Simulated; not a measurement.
# LaY3O6: the cell at several levels of theory, part 2 of 2

The system is LaY3O6 built on the A-type host prototype, a generated structure that needn't be the ground state.

Plane waves. The steps go on from the part before.

## (3) Relaxation with r2SCAN

Start: the result of step 2.

Input file input.yaml:

```yaml
crystal:
  lattice:
    - [5.9587847817, 0.0, -0.0391003925]
    - [0.0, 3.7117126231, 0.0]
    - [-0.0435552193, 0.0, 6.5614014095]
  atoms:
    - { symbol: "Y", position: [0.7526478274, 0.0, 0.3305630593] }
    - { symbol: "Y", position: [0.2516377714, 0.5, 0.1704117632] }
    - { symbol: O, position: [0.3573694166, 0.0, 0.3312319877] }
    - { symbol: O, position: [0.6366151471, 0.5, 0.1741977473] }
    - { symbol: O, position: [-0.0102940788, 0.0, 0.0298865501] }
    - { symbol: La, position: [0.76658921, 0.5, 0.8419118578] }
    - { symbol: "Y", position: [0.2629416341, 0.0, 0.6504069754] }
    - { symbol: O, position: [0.3293782242, 0.5, 0.8324026118] }
    - { symbol: O, position: [0.6432358154, 0.0, 0.6562509682] }
    - { symbol: O, position: [0.0098790326, 0.5, 0.4827364592] }
kpoints:
  mp_grid: { grid: [4, 6, 4] }
hamiltonian:
  xc: r2scan
scf:
  occupations: { method: fermi_dirac, width: 0.02 }
relax:
  f_tol: 0.005
  cell: {}
```

Run with:

```console
$ dft run input.yaml --threads 4 --pin off --max-ram 6451MiB --backend cpu --events-out ev --progress --plain --runs-dir out
```

Output:

```text
Warning: RAYON_NUM_THREADS=4 ignored (pool sized by the plan → 4); use --threads N
Engine: dft, aarch64-unknown-linux-gnu
Pseudopotentials: kind: paw
Pseudopotential: Y, paw, valence charge 11, recommended cutoff 500 eV (meta_gga), Y.paw
Pseudopotential: O, paw, valence charge 6, recommended cutoff 500 eV (meta_gga), O.paw
Pseudopotential: La, paw, valence charge 11, recommended cutoff 500 eV (meta_gga), La.paw
Functional definition: r2SCAN
  parameter k0 = 0.174
  parameter k1 = 0.065
  parameter a1 = 4.9479
  exchange = r2scan_x(k0 = k0, k1 = k1, a1 = a1)
  correlation = r2scan_c
Crystal: 10 atoms, lattice volume = 145.114 Å³
Basis set: ecut = 500 eV, 3675 PW (Γ), exchange–correlation on 180×120×192 points (64 copies of the dense FFT grid, shifted against one another)
Bands: 50, of which v1, the nominal top of the filled ones, is band 40 counted from 1 (39 counted from 0)
Symmetry: 2 space group operations
Space group: Pm (ITA 6), of the structure as read, at distance tolerance 5.3e-5 Å
k-points: 40 of 96 (time reversal used)
Non-local potential: Y, projectors of the file, l = 0: 3, l = 1: 2, l = 2: 2, l = 3: 1
Non-local potential: O, projectors of the file, l = 0: 2, l = 1: 2, l = 2: 1
Non-local potential: La, projectors of the file, l = 0: 3, l = 1: 2, l = 2: 2, l = 3: 3
PAW form: soft (Blöchl's): semilocal exchange-correlation on the pseudo side does not see the compensation charge
PAW frozen core: Y, regenerated for the run's functional (the file was generated under x = pbe(κ = 0.804, μ = 0.2195149727645171), c = pbe(β = 0.06672455060314922))
PAW frozen core: O, regenerated for the run's functional (the file was generated under x = pbe(κ = 0.804, μ = 0.2195149727645171), c = pbe(β = 0.06672455060314922))
PAW frozen core: La, regenerated for the run's functional (the file was generated under x = pbe(κ = 0.804, μ = 0.2195149727645171), c = pbe(β = 0.06672455060314922))
PAW one-centre angular grid: Y, 590 points (default); XC on 160 Gauss nodes
PAW one-centre angular grid: O, 302 points (default); XC on 160 Gauss nodes
PAW one-centre angular grid: La, 974 points (default); XC on 160 Gauss nodes
Initial density: superposition of atomic densities (neutral atoms: chi_scale 0, normalization atom), corrected by the library's trained network
Initial wavefunctions: pseudopotential atomic-orbital guess
Functional: x = r2scan, c = r2scan; τ floored in thin density (d = 2e-4 eV/Å³)
SCF iter   1: F=—  HF=-21277.197212 eV  |F-HF|=—  |Δ(HF+E_count)|=         —  Δρ=1.20e-2  dr2=2.78e-1  dr2_τ=4.21e-1  ethr=1.77e-3  ⟨swp⟩=6.3  Hψ=7675  notcnv=0
preconditioner: auto → Resta (q_TF=auto, 2.471 Å⁻¹)  ε∞=3.6  [insulator: Δε(μ)=4.751 eV  Ē_g=16.069 eV  σ=0.020 eV  W_gap=1.00  n_scr=38 (ndim 8)  ℏωp=26.2 eV  f_vac=0.018  D(μ)=0.00/eV (n_scr^D=0)  ε∞_Penn≈3.6]
SCF iter   2: F=—  HF=-21277.448557 eV  |F-HF|=—  |Δ(HF+E_count)|=   2.51e-1  Δρ=5.75e-3  dr2=2.32e-2  dr2_τ=8.63e-3  ethr=3.48e-4  ⟨swp⟩=3.0  Hψ=3812  notcnv=0  defer=164
SCF iter   3: F=—  HF=-21277.445471 eV  |F-HF|=—  |Δ(HF+E_count)|=   3.09e-3  Δρ=2.37e-3  dr2=5.33e-3  dr2_τ=4.56e-4  ethr=2.90e-5  ⟨swp⟩=3.5  Hψ=3785  notcnv=0  defer=124
automatic band count: iteration 3 solves 49 bands in place of 50: the levels show a gap, and the empty bands left out lie too high to hold charge; the band table lists the bands solved (type scf.n_extra_bands for more)
SCF iter   4: F=—  HF=-21277.444844 eV  |F-HF|=—  |Δ(HF+E_count)|=   6.27e-4  Δρ=6.94e-4  dr2=4.76e-4  dr2_τ=9.21e-5  ethr=6.66e-6  ⟨swp⟩=3.3  Hψ=3362  notcnv=0  defer=124
SCF iter   5: F=—  HF=-21277.444822 eV  |F-HF|=—  |Δ(HF+E_count)|=   2.24e-5  Δρ=2.52e-4  dr2=7.14e-5  dr2_τ=1.33e-5  ethr=5.95e-7  ⟨swp⟩=2.0  Hψ=3314  notcnv=0  defer=124
SCF iter   6: F=—  HF=-21277.444824 eV  |F-HF|=—  |Δ(HF+E_count)|=   2.49e-6  Δρ=5.98e-5  dr2=4.52e-6  dr2_τ=4.26e-7  ethr=8.93e-8  ⟨swp⟩=2.0  Hψ=3067  notcnv=0  defer=124
SCF iter   7: F=—  HF=-21277.444826 eV  |F-HF|=—  |Δ(HF+E_count)|=   1.73e-6  Δρ=3.03e-5  dr2=1.23e-6  dr2_τ=1.31e-7  ethr=5.65e-9  ⟨swp⟩=2.0  Hψ=3120  notcnv=0  defer=124
SCF iter   8: F=—  HF=-21277.444826 eV  |F-HF|=—  |Δ(HF+E_count)|=   1.59e-7  Δρ=1.25e-5  dr2=2.58e-7  dr2_τ=1.09e-8  ethr=1.53e-9  ⟨swp⟩=2.0  Hψ=2811  notcnv=0  defer=124
SCF iter   9: F=-21277.444826 eV  HF=-21277.444826 eV  |F-HF|=1.67e-8  |Δ(HF+E_count)|=   3.13e-8  Δρ=3.62e-6  dr2=2.24e-8  dr2_τ=1.65e-9  ethr=1.25e-10  ⟨swp⟩=4.0  Hψ=6801  notcnv=0
SCF 1 converged in 9 iterations: F = -21277.444826 eV  dr2 = 2.24e-8
relax step   1: F+E_penalty+E_count = -21277.44482570 eV  Δ(F+E_penalty+E_count) = +0.000e0 eV  max|allowed force component| = 4.729e-2 eV/Å  Δτ_max = 0.0000 Å  P = -2.080 GPa  Ω = 145.114 Å³  (9 SCF iters, dr2 threshold 1.00e-7 eV, accepted)
Crystal: 10 atoms, lattice volume = 140.137 Å³
Basis set: ecut = 500 eV, 3561 PW (Γ), exchange–correlation on 180×120×192 points (64 copies of the dense FFT grid, shifted against one another)
Initial density: handed on by an earlier stage of this run
Initial wavefunctions: those handed on with the density
iter 1 solved again at ethr=3.51e-5 eV; its pass at ethr=3.10e-3 eV (dr2=2.81e-2 eV) is discarded
SCF iter   1: F=—  HF=-21277.364955 eV  |F-HF|=—  |Δ(HF+E_count)|=         —  Δρ=4.15e-3  dr2=2.87e-2  dr2_τ=2.67e-1  ethr=3.51e-5  ⟨swp⟩=2.9  Hψ=10810  notcnv=0
automatic band count: iteration 1 solves 46 bands in place of 50: the levels show a gap, and the empty bands left out lie too high to hold charge; the band table lists the bands solved (type scf.n_extra_bands for more)
preconditioner: auto → Resta (q_TF=auto, 2.485 Å⁻¹)  ε∞=3.9  [insulator: Δε(μ)=4.434 eV  Ē_g=15.525 eV  σ=0.020 eV  W_gap=1.00  n_scr=38 (ndim 8)  ℏωp=26.6 eV  f_vac=0.015  D(μ)=0.00/eV (n_scr^D=0)  ε∞_Penn≈3.9]
SCF iter   2: F=—  HF=-21277.431375 eV  |F-HF|=—  |Δ(HF+E_count)|=   6.64e-2  Δρ=2.21e-3  dr2=7.13e-3  dr2_τ=6.08e-4  ethr=3.51e-5  ⟨swp⟩=3.5  Hψ=3932  notcnv=0
SCF iter   3: F=—  HF=-21277.430395 eV  |F-HF|=—  |Δ(HF+E_count)|=   9.80e-4  Δρ=1.12e-3  dr2=1.57e-3  dr2_τ=2.72e-4  ethr=8.91e-6  ⟨swp⟩=3.3  Hψ=3604  notcnv=0
SCF iter   4: F=—  HF=-21277.430240 eV  |F-HF|=—  |Δ(HF+E_count)|=   1.54e-4  Δρ=2.65e-4  dr2=8.91e-5  dr2_τ=9.25e-6  ethr=1.97e-6  ⟨swp⟩=2.0  Hψ=2912  notcnv=0
SCF iter   5: F=—  HF=-21277.430276 eV  |F-HF|=—  |Δ(HF+E_count)|=   3.57e-5  Δρ=7.66e-5  dr2=1.24e-5  dr2_τ=1.28e-6  ethr=1.11e-7  ⟨swp⟩=2.0  Hψ=3278  notcnv=0
SCF iter   6: F=—  HF=-21277.430278 eV  |F-HF|=—  |Δ(HF+E_count)|=   1.49e-6  Δρ=5.56e-5  dr2=3.39e-6  dr2_τ=4.96e-7  ethr=1.55e-8  ⟨swp⟩=2.0  Hψ=3014  notcnv=0
SCF iter   7: F=-21277.430277 eV  HF=-21277.430277 eV  |F-HF|=5.08e-8  |Δ(HF+E_count)|=   4.83e-7  Δρ=1.71e-5  dr2=3.46e-7  dr2_τ=4.23e-8  ethr=1.25e-9  ⟨swp⟩=4.5  Hψ=6697  notcnv=0
SCF 2 converged in 7 iterations: F = -21277.430277 eV  dr2 = 3.46e-7
relax step   2: F+E_penalty+E_count = -21277.43027710 eV  Δ(F+E_penalty+E_count) = +1.455e-2 eV  max|allowed force component| = 3.633e-1 eV/Å  Δτ_max = 0.0380 Å  P = +2.141 GPa  Ω = 140.137 Å³  energy of the carried Pulay correction = +2.560e-3 eV  (7 SCF iters, dr2 threshold 1.00e-6 eV, rejected (line search))
Crystal: 10 atoms, lattice volume = 142.967 Å³
Basis set: ecut = 500 eV, 3623 PW (Γ), exchange–correlation on 180×120×192 points (64 copies of the dense FFT grid, shifted against one another)
iter 1 solved again at ethr=2.18e-5 eV; its pass at ethr=3.10e-3 eV (dr2=1.75e-2 eV) is discarded
SCF iter   1: F=—  HF=-21277.398577 eV  |F-HF|=—  |Δ(HF+E_count)|=         —  Δρ=3.17e-3  dr2=1.75e-2  dr2_τ=1.30e-1  ethr=2.18e-5  ⟨swp⟩=2.5  Hψ=10128  notcnv=0
automatic band count: iteration 1 solves 46 bands in place of 50: the levels show a gap, and the empty bands left out lie too high to hold charge; the band table lists the bands solved (type scf.n_extra_bands for more)
preconditioner: auto → Resta (q_TF=auto, 2.477 Å⁻¹)  ε∞=3.9  [insulator: Δε(μ)=4.473 eV  Ē_g=15.473 eV  σ=0.020 eV  W_gap=1.00  n_scr=38 (ndim 8)  ℏωp=26.4 eV  f_vac=0.019  D(μ)=0.00/eV (n_scr^D=0)  ε∞_Penn≈3.9]
SCF iter   2: F=—  HF=-21277.461564 eV  |F-HF|=—  |Δ(HF+E_count)|=   6.30e-2  Δρ=1.47e-3  dr2=3.30e-3  dr2_τ=3.53e-4  ethr=2.18e-5  ⟨swp⟩=3.4  Hψ=3904  notcnv=0
SCF iter   3: F=—  HF=-21277.461066 eV  |F-HF|=—  |Δ(HF+E_count)|=   4.98e-4  Δρ=7.41e-4  dr2=7.65e-4  dr2_τ=1.28e-4  ethr=4.13e-6  ⟨swp⟩=2.1  Hψ=3491  notcnv=0
SCF iter   4: F=—  HF=-21277.461004 eV  |F-HF|=—  |Δ(HF+E_count)|=   6.13e-5  Δρ=1.88e-4  dr2=4.68e-5  dr2_τ=5.71e-6  ethr=9.56e-7  ⟨swp⟩=2.0  Hψ=2669  notcnv=0
SCF iter   5: F=—  HF=-21277.461020 eV  |F-HF|=—  |Δ(HF+E_count)|=   1.56e-5  Δρ=5.49e-5  dr2=3.98e-6  dr2_τ=5.76e-7  ethr=5.85e-8  ⟨swp⟩=2.0  Hψ=3252  notcnv=0
SCF iter   6: F=—  HF=-21277.461021 eV  |F-HF|=—  |Δ(HF+E_count)|=   1.04e-6  Δρ=3.90e-5  dr2=1.72e-6  dr2_τ=2.54e-7  ethr=4.97e-9  ⟨swp⟩=2.0  Hψ=2890  notcnv=0
SCF iter   7: F=—  HF=-21277.461021 eV  |F-HF|=—  |Δ(HF+E_count)|=   2.51e-7  Δρ=1.21e-5  dr2=1.69e-7  dr2_τ=1.77e-8  ethr=2.15e-9  ⟨swp⟩=2.0  Hψ=2939  notcnv=0
SCF iter   8: F=—  HF=-21277.461021 eV  |F-HF|=—  |Δ(HF+E_count)|=   3.91e-8  Δρ=2.48e-6  dr2=8.33e-9  dr2_τ=8.24e-10  ethr=2.12e-10  ⟨swp⟩=2.0  Hψ=3038  notcnv=0
SCF iter   9: F=—  HF=-21277.461021 eV  |F-HF|=—  |Δ(HF+E_count)|=   2.71e-9  Δρ=1.78e-6  dr2=3.64e-9  dr2_τ=5.04e-10  ethr=1.04e-11  ⟨swp⟩=2.0  Hψ=3293  notcnv=0
SCF iter  10: F=-21277.461021 eV  HF=-21277.461021 eV  |F-HF|=2.91e-11  |Δ(HF+E_count)|=  6.18e-10  Δρ=2.84e-7  dr2=8.68e-11  dr2_τ=1.20e-11  ethr=1.00e-12  ⟨swp⟩=3.9  Hψ=8068  notcnv=0
SCF 3 converged in 10 iterations: F = -21277.461021 eV  dr2 = 8.68e-11
relax step   3: F+E_penalty+E_count = -21277.46102082 eV  Δ(F+E_penalty+E_count) = -1.620e-2 eV  max|allowed force component| = 5.850e-2 eV/Å  Δτ_max = 0.0124 Å  P = -0.181 GPa  Ω = 142.967 Å³  energy of the carried Pulay correction = +1.093e-3 eV  (10 SCF iters, accepted)
[... 11 lines left out ...]
relax step   4: F+E_penalty+E_count = -21277.46135788 eV  Δ(F+E_penalty+E_count) = -3.371e-4 eV  max|allowed force component| = 2.948e-2 eV/Å  Δτ_max = 0.0017 Å  P = +0.003 GPa  Ω = 142.825 Å³  energy of the carried Pulay correction = +1.166e-3 eV  (5 SCF iters, dr2 threshold 2.14e-7 eV, accepted)
[... 10 lines left out ...]
relax step   5: F+E_penalty+E_count = -21277.46149139 eV  Δ(F+E_penalty+E_count) = -1.335e-4 eV  max|allowed force component| = 9.837e-3 eV/Å  Δτ_max = 0.0026 Å  P = +0.004 GPa  Ω = 142.824 Å³  energy of the carried Pulay correction = +1.166e-3 eV  (5 SCF iters, dr2 threshold 5.43e-8 eV, accepted)
[... 13 lines left out ...]
relax step   6: F+E_penalty+E_count = -21277.46150193 eV  Δ(F+E_penalty+E_count) = -1.054e-5 eV  max|allowed force component| = 1.036e-2 eV/Å  Δτ_max = 0.0017 Å  P = -0.005 GPa  Ω = 142.830 Å³  energy of the carried Pulay correction = +1.164e-3 eV  (7 SCF iters, dr2 threshold 6.05e-9 eV, accepted)
[... 10 lines left out ...]
relax step   7: F+E_penalty+E_count = -21277.46151687 eV  Δ(F+E_penalty+E_count) = -1.494e-5 eV  max|allowed force component| = 3.597e-3 eV/Å  Δτ_max = 0.0012 Å  P = -0.001 GPa  Ω = 142.827 Å³  energy of the carried Pulay correction = +1.165e-3 eV  (5 SCF iters, dr2 threshold 6.71e-9 eV, accepted)
Basis set: ecut = 500 eV, 3615 PW (Γ), exchange–correlation on 180×108×192 points (64 copies of the dense FFT grid, shifted against one another)
Initial wavefunctions: pseudopotential atomic-orbital guess (no wavefunctions were taken with the density)
iter 1 solved again at ethr=3.75e-8 eV; its pass at ethr=3.10e-3 eV (dr2=3.00e-5 eV) is discarded
SCF iter   1: F=—  HF=-21277.460318 eV  |F-HF|=—  |Δ(HF+E_count)|=         —  Δρ=5.10e-5  dr2=3.62e-7  dr2_τ=2.04e-6  ethr=3.75e-8  ⟨swp⟩=4.1  Hψ=14588  notcnv=0
preconditioner: auto → Resta (q_TF=auto, 2.477 Å⁻¹)  ε∞=3.8  [insulator: Δε(μ)=4.472 eV  Ē_g=15.769 eV  σ=0.020 eV  W_gap=1.00  n_scr=38 (ndim 8)  ℏωp=26.4 eV  f_vac=0.018  D(μ)=0.00/eV (n_scr^D=0)  ε∞_Penn≈3.8]
SCF iter   2: F=—  HF=-21277.460319 eV  |F-HF|=—  |Δ(HF+E_count)|=   6.60e-7  Δρ=2.66e-5  dr2=1.07e-7  dr2_τ=1.34e-7  ethr=4.53e-10  ⟨swp⟩=2.4  Hψ=3498  notcnv=0
SCF iter   3: F=—  HF=-21277.460319 eV  |F-HF|=—  |Δ(HF+E_count)|=   2.32e-7  Δρ=6.48e-6  dr2=4.07e-8  dr2_τ=8.15e-9  ethr=1.34e-10  ⟨swp⟩=2.0  Hψ=3178  notcnv=0
SCF iter   4: F=—  HF=-21277.460319 eV  |F-HF|=—  |Δ(HF+E_count)|=   7.32e-9  Δρ=8.24e-7  dr2=6.99e-10  dr2_τ=8.68e-11  ethr=5.09e-11  ⟨swp⟩=2.0  Hψ=3003  notcnv=0
SCF iter   5: F=—  HF=-21277.460319 eV  |F-HF|=—  |Δ(HF+E_count)|=  1.53e-10  Δρ=3.39e-7  dr2=1.24e-10  dr2_τ=2.01e-11  ethr=1.00e-12  ⟨swp⟩=5.0  Hψ=7259  notcnv=0
SCF iter   6: F=-21277.460319 eV  HF=-21277.460319 eV  |F-HF|=1.46e-11  |Δ(HF+E_count)|=  1.46e-11  Δρ=1.15e-7  dr2=1.51e-11  dr2_τ=2.22e-12  ethr=1.00e-12  ⟨swp⟩=4.0  Hψ=6034  notcnv=0
SCF 8 converged in 6 iterations: F = -21277.460319 eV  dr2 = 1.51e-11
relax step   8: F+E_penalty+E_count = -21277.46031876 eV  Δ(F+E_penalty+E_count) = +1.198e-3 eV  max|allowed force component| = 3.687e-3 eV/Å  Δτ_max = 0.0000 Å  P = +0.005 GPa  Ω = 142.827 Å³  stress off target by 1.57e-2 GPa  SCF on the basis re-selected at this cell (its energy is not comparable with the rows above)  (6 SCF iters)
basis re-selected at this cell: Δ(F+E_penalty+E_count) = +1.198e-3 eV, ΔP = +0.006 GPa vs the last step (what re-selecting the basis moved, of the pressure what is left beyond the Pulay correction that the steps carried, after the strain that the cell walked since its last selection, with what the two solves' SCF thresholds leave and, on support functions, any second-order correction that the steps lacked; it is no measure of the basis error at this ecutwfc). The dense FFT grid was sized anew with the basis: this SCF ran on 45×27×48 points, the steps before it on 45×30×48, so part of this shift can come from that change (see relax.cell in the input reference). This SCF's stress stands 1.57e-2 GPa from its target on what of the cell is left free (relax.cell.stress_tol is 5.00e-2 GPa) and its largest allowed force component is 3.69e-3 eV/Å (relax.f_tol is 5.00e-3 eV/Å): within both
SCF converged after 6 iterations
Free energy (F): -21277.460319 eV
Harris-Foulkes:  -21277.460319 eV  (|F-HF|=1.46e-11)
Internal energy: -21277.460319 eV  (E = F + TS)
E sigma→0 (E₀):  -21277.460319 eV
Fermi energy:    11.590764 eV
--- Per-component energies (eV) ---
  E_band       = -268.300452
  E_kinetic    = 2175.439093
  E_local      = -3684.744320  (includes V_loc(G=0)·N_el)
  E_nonlocal   = 526.837115
  E_hartree    = 1269.089160
  E_xc         = -1088.142894
  E_vxc        = -1477.003309  (∫ρ·V_xc dr)
  E_paw        = -14922.449753  (= ΣΔE_a)
  E_vpaw       = -433.124777  (= ΣTr[D̂ρ^β])
  E_aug_tail   = 0.006089  (compensation charges beyond the density's cutoff)
  E_vtau       = 86.111225  (kinetic-family band-sum trace: ∫τ·v_τ [+ j·A + Jᵃ·Aᵃ] dr)
  E_ewald      = -5552.909814
  E_core_change = -0.584993  (= ΣΔE_core)
  E_smearing   = -0.000000  (= −TS)
  E_closure    = -0.000000  (closes the sum)
  Σ components = -21277.460319   (vs F -21277.460319, Δ=0.00e0)
--- Forces (eV/Å), atoms counted from 1 ---
  atom   1  Y      0.00035867     0.00000000     0.00150596
  atom   2  Y      0.00090518     0.00000000     0.00070463
  atom   3  O     -0.00066488     0.00000000     0.00080023
  atom   4  O     -0.00037623     0.00000000     0.00042496
  atom   5  O     -0.00169405     0.00000000     0.00266237
  atom   6  La     0.00080910     0.00000000    -0.00368993
  atom   7  Y     -0.00084041     0.00000000    -0.00220764
  atom   8  O      0.00054016     0.00000000     0.00060039
  atom   9  O      0.00077953     0.00000000    -0.00057796
  atom  10  O      0.00025735     0.00000000    -0.00024768
  max |Σ_I F_I| component: 7.44e-5 eV/Å
--- Stress (GPa, compression-positive) ---
        0.005566       0.000000       0.009435
        0.000000       0.002325       0.000000
        0.009435       0.000000       0.006855
  P = ⅓ Tr σ = 0.0049 GPa (0.049 kbar)
--- Relaxed structure (7 steps of the walk, 6 accepted, 1 SCFs on fresh bases) ---
  F+E_penalty+E_count = -21277.46031876 eV   max|allowed force component| = 3.687e-3 eV/Å   (the final SCF, on the basis selected at the relaxed cell)
  cell:  # Å, volume = 142.8269 Å³
    - [5.904235158604853, -1.3553990324517996e-19, -0.03971080995774882]
    - [-9.705093832452802e-20, 3.695592425016921, -1.9237782467021473e-18]
    - [-0.04392910808152847, -3.3996312500174275e-18, 6.5460908314692245]
  atoms:
    - { symbol: Y, position: [0.7529353773448827, 1.452524441710744e-19, 0.3309348233237671] }
    - { symbol: Y, position: [0.2508074834090456, 0.5000000000000001, 0.1700662043664386] }
    - { symbol: O, position: [0.35742521558908863, 2.3851113016534433e-19, 0.3318399599433271] }
    - { symbol: O, position: [0.637029707023419, 0.5000000000000001, 0.17393948251818686] }
    - { symbol: O, position: [-0.007935570868292541, 2.5230601249479957e-19, 0.03054338888704585] }
    - { symbol: La, position: [0.7670203176916885, 0.5000000000000001, 0.8419087029821103] }
    - { symbol: Y, position: [0.2610878564673631, -6.996671140299436e-20, 0.6502176786885004] }
    - { symbol: O, position: [0.32860955202340814, 0.5000000000000001, 0.8321434499879075] }
    - { symbol: O, position: [0.6435422438865523, -1.3115007048952464e-19, 0.6559186715103025] }
    - { symbol: O, position: [0.009477817432844551, 0.5000000000000001, 0.48248761779241434] }
```

Wall time 2.3 min (4 threads of Arm Neoverse V1, shared host); peak memory 0.86 GiB.

The steps:

```csv
step,energy change (meV/atom),largest force (eV/Å),pressure (GPa),volume (Å³/atom)
1,0.0,0.0473,-2.08,14.511
2*,1.5,0.3633,2.14,14.014
3,-1.6,0.0585,-0.18,14.297
4,-1.7,0.0295,0.00,14.282
5,-1.7,0.0098,0.00,14.282
6,-1.7,0.0104,0.00,14.283
7,-1.7,0.0036,0.00,14.283
8,-1.5,0.0037,0.00,14.283
```

A star marks a trial step that the optimiser took back.

Step 8 solves the same cell on a plane-wave basis chosen anew, so the energy can jump there without a move.

The table lists every geometry solved, with passes on a fresh basis, whose energies don't compare exactly with the rows above.

```
                       before   after   change
                a (Å)   5.959   5.904  -0.92 %
                b (Å)   3.712   3.696  -0.43 %
                c (Å)   6.562   6.546  -0.23 %
                β (°)  90.756  90.770  +0.01 %
     volume (Å³/atom)  14.511  14.283  -1.58 %
shortest distance (Å)   2.176   2.168  -0.37 %
          space group      Pm      Pm     same
```

## (4) The cells side by side

What follows sums up all 2 parts.

| level | a (Å) | b (Å) | c (Å) | β (°) | volume (Å³/atom) | space group | SCF geometries |
| --- | --- | --- | --- | --- | --- | --- | --- |
| PBE | 5.959 | 3.712 | 6.562 | 90.756 | 14.511 | Pm | 13 |
| r2SCAN | 5.904 | 3.696 | 6.546 | 90.770 | 14.283 | Pm | 8 |

In words: The first relaxation changed the volume by -1.3 % from the start. r2SCAN gives the smallest cell and PBE the largest; they differ by 1.6 % in volume, a mean of 0.5 % in length.
